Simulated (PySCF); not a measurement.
# One shape, several levels: H2Se (hydrogen selenide)

Aim: a comparison of 6 runs (SVWN5/SBKJC, UPBE0/SBKJC, wB97X-V/SBKJC, CCSDT/SBKJC, CISD/SBKJC, FCI/SBKJC) of H2Se (hydrogen selenide). 

The results are computed with PySCF 2.14.0.

9 further runs of the same task are left out: 9 set aside as unsound or not needed.

### Step 1. The structure to begin with

H2Se has 3 atoms, charge 0, and is taken as a singlet. As SMILES, `[SeH2]`. The Se1–H3 distance was set to 2.200 Å, away from the relaxed value. At this shape a bond of the SMILES string is far longer than usual.

Bond lengths: Se1–H2 1.467 Å.

### Step 2. The energy at SVWN5/SBKJC (core potential) (run 1)

File input.py:

```python
from pyscf import gto, dft

system = gto.M(
    atom='''
Se       1.144008      -0.003468       0.632299
H        0.628778       1.363112       0.495989
H       -0.606090      -0.817190      -0.424060
''',
    charge=0,
    ecp={'Se': 'sbkjc'},
    verbose=3,
    basis='sbkjc',
    spin=0,
    max_memory=1860,
)

mf = dft.RKS(system, xc='svwn')
mf.conv_tol = 1e-10
mf.grids.level = 5
mf.kernel()
if not mf.converged:
    mf = mf.newton().run(mf.mo_coeff, mf.mo_occ)

etot = mf.e_tot
print('E = %.10f Eh' % etot)
```

The run is started by

```bash
$ OMP_NUM_THREADS=1 python input.py
```

Output:

```text
converged SCF energy = -10.3957077509309
E = -10.3957077509 Eh
```

It took 0.8 s on 1 thread of AMD EPYC 9R45 (Zen 5), shared host; peak memory 0.12 GiB.

### Step 3. The energy at UPBE0/SBKJC (core potential) (run 2)

File run.py:

```python
from pyscf import gto, dft

molecule = gto.M(
    atom=[
    ('Se', (1.144008, -0.003468, 0.632299)),
    ('H', (0.628778, 1.363112, 0.495989)),
    ('H', (-0.606090, -0.817190, -0.424060)),
],
    max_memory=1860,
    verbose=3,
    basis='sbkjc',
    charge=0,
    ecp={'Se': 'sbkjc'},
)

ks = dft.UKS(molecule)
ks.xc = 'pbe0'
ks.conv_tol = 1e-10
ks.grids.level = 5
ks.kernel()
if not ks.converged:
    ks = ks.newton().run(ks.mo_coeff, ks.mo_occ)
for _ in range(3):
    mo, _, stable, _ = ks.stability(return_status=True)
    if stable:
        break
    ks.kernel(ks.make_rdm1(mo, ks.mo_occ))

etot = ks.e_tot
print('E(%s) = %.9f' % ('PBE0', etot))
```

The run is started by

```bash
$ OMP_NUM_THREADS=1 python run.py
```

Output:

```text
converged SCF energy = -10.4458341612809  <S^2> = 6.1550764e-12  2S+1 = 1
<class 'pyscf.dft.uks.UKS'> wavefunction is stable in the internal stability analysis
E(PBE0) = -10.445834161
```

It took 2.5 s on 1 thread of AMD EPYC 9R45 (Zen 5), shared host; peak memory 0.28 GiB.

### Step 4. A single-point energy at wB97X-V/SBKJC (core potential) (run 3)

File calc.py:

```python
from pyscf import gto, dft

system = gto.M(
    atom='''
Se   1.144008  -0.003468   0.632299
H    0.628778   1.363112   0.495989
H   -0.606090  -0.817190  -0.424060
''',
    ecp={'Se': 'sbkjc'},
    max_memory=1860,
    basis='sbkjc',
    verbose=3,
    charge=0,
)

myscf = dft.RKS(system, xc='wb97x-v')
myscf.conv_tol = 1e-10
myscf.grids.level = 5
myscf.nlcgrids.level = 1
myscf.kernel()
if not myscf.converged:
    myscf = myscf.newton().run(myscf.mo_coeff, myscf.mo_occ)

e_final = myscf.e_tot
print('Final energy', e_final)
```

The run is started by

```bash
$ OMP_NUM_THREADS=1 python calc.py
```

Output:

```text
converged SCF energy = -10.4278721297634
Final energy -10.427872129763433
```

It took 6.3 s on 1 thread of AMD EPYC 9R45 (Zen 5), shared host; peak memory 0.15 GiB.

Runs 4 to 5 aren't shown in full; the table further down has their settings and results.

### Step 5. A single-point energy at FCI/SBKJC (core potential) (run 6)

File mol.xyz:

```xyz
3
H2Se
Se     1.144008    -0.003468     0.632299
H      0.628778     1.363112     0.495989
H     -0.606090    -0.817190    -0.424060
```

File run.py:

```python
from pyscf import gto, mcscf
from pyscf import fci

mol = gto.M(
    atom='mol.xyz',
    ecp={'Se': 'sbkjc'},
    basis='sbkjc',
    verbose=3,
    max_memory=1860,
)

hf = mol.RHF()
hf.conv_tol = 1e-10
hf.kernel()
if not hf.converged:
    hf = hf.newton().run(hf.mo_coeff, hf.mo_occ)

cas = mcscf.CASCI(hf, hf.mo_coeff.shape[-1] - 0, (mol.nelec[0] - 0, mol.nelec[1] - 0))  # full CI above the frozen core
cas.fcisolver = fci.direct_spin0.FCI(mol)  # even spin states alone
cas.kernel()
print('<S^2> = %.4f' % cas.fcisolver.spin_square(cas.ci, cas.ncas, cas.nelecas)[0])
e_tot = cas.e_tot
print(f'total energy: {e_tot:.8f} hartree')
```

The run is started by

```bash
$ OMP_NUM_THREADS=1 python run.py
```

Output:

```text
converged SCF energy = -10.183546901763
CASCI E = -10.2740058788730  E(CI) = -14.0799099396665  S^2 = 0.0000000
<S^2> = 0.0000
total energy: -10.27400588 hartree
```

Wall time 1.3 s (1 thread of AMD EPYC 9R45 (Zen 5), shared host); peak memory 0.17 GiB.

### Step 6. All runs side by side

```
run                           level  follow instability  nlc grid  energy (Eh)  dipole moment (D) of the reference  HOMO energy (eV)  LUMO energy (eV)  wall time
  1    SVWN5/SBKJC (core potential)                   –         –   -10.395708                                1.51             -5.91             -4.06      0.8 s
  2    UPBE0/SBKJC (core potential)                 yes         –   -10.445834                                1.40             -7.11             -3.23      2.5 s
  3  wB97X-V/SBKJC (core potential)                   –         1   -10.427872                                1.39             -9.49             -1.11      6.3 s
  4    CCSDT/SBKJC (core potential)                   –         –   -10.273886                                1.32             -9.95              0.10      0.7 s
  5     CISD/SBKJC (core potential)                   –         –   -10.268521                                1.32             -9.95              0.10      0.4 s
  6      FCI/SBKJC (core potential)                   –         –   -10.274006                                1.32             -9.95              0.10      1.3 s
```

### Step 7. Summary of results

| quantity | value |
| --- | --- |
| run 6: total energy | -10.27401 Eh |
| run 6: dipole moment (Hartree–Fock density) | 1.32 D |
| run 6: HOMO energy (Hartree–Fock orbitals) | -9.95 eV |
| run 6: LUMO energy (Hartree–Fock orbitals) | 0.10 eV |
| run 6: HOMO–LUMO gap (Hartree–Fock orbitals) | 10.06 eV |
| run 6: correlation energy | -90.5 mEh |

Against full CI in this basis: CCSDT +0.1 mEh; CISD +5.5 mEh. Over runs 1, 2, 3 the dipole moment (its size) runs from 1.39 D (wB97X-V/SBKJC) to 1.51 D (SVWN5/SBKJC). Over runs 1, 2, 3 the HOMO–LUMO gap runs from 1.85 eV (SVWN5/SBKJC) to 8.39 eV (wB97X-V/SBKJC). Totals of different functionals can't be ranked against each other. All runs together took 12 s, the longest 6.3 s.
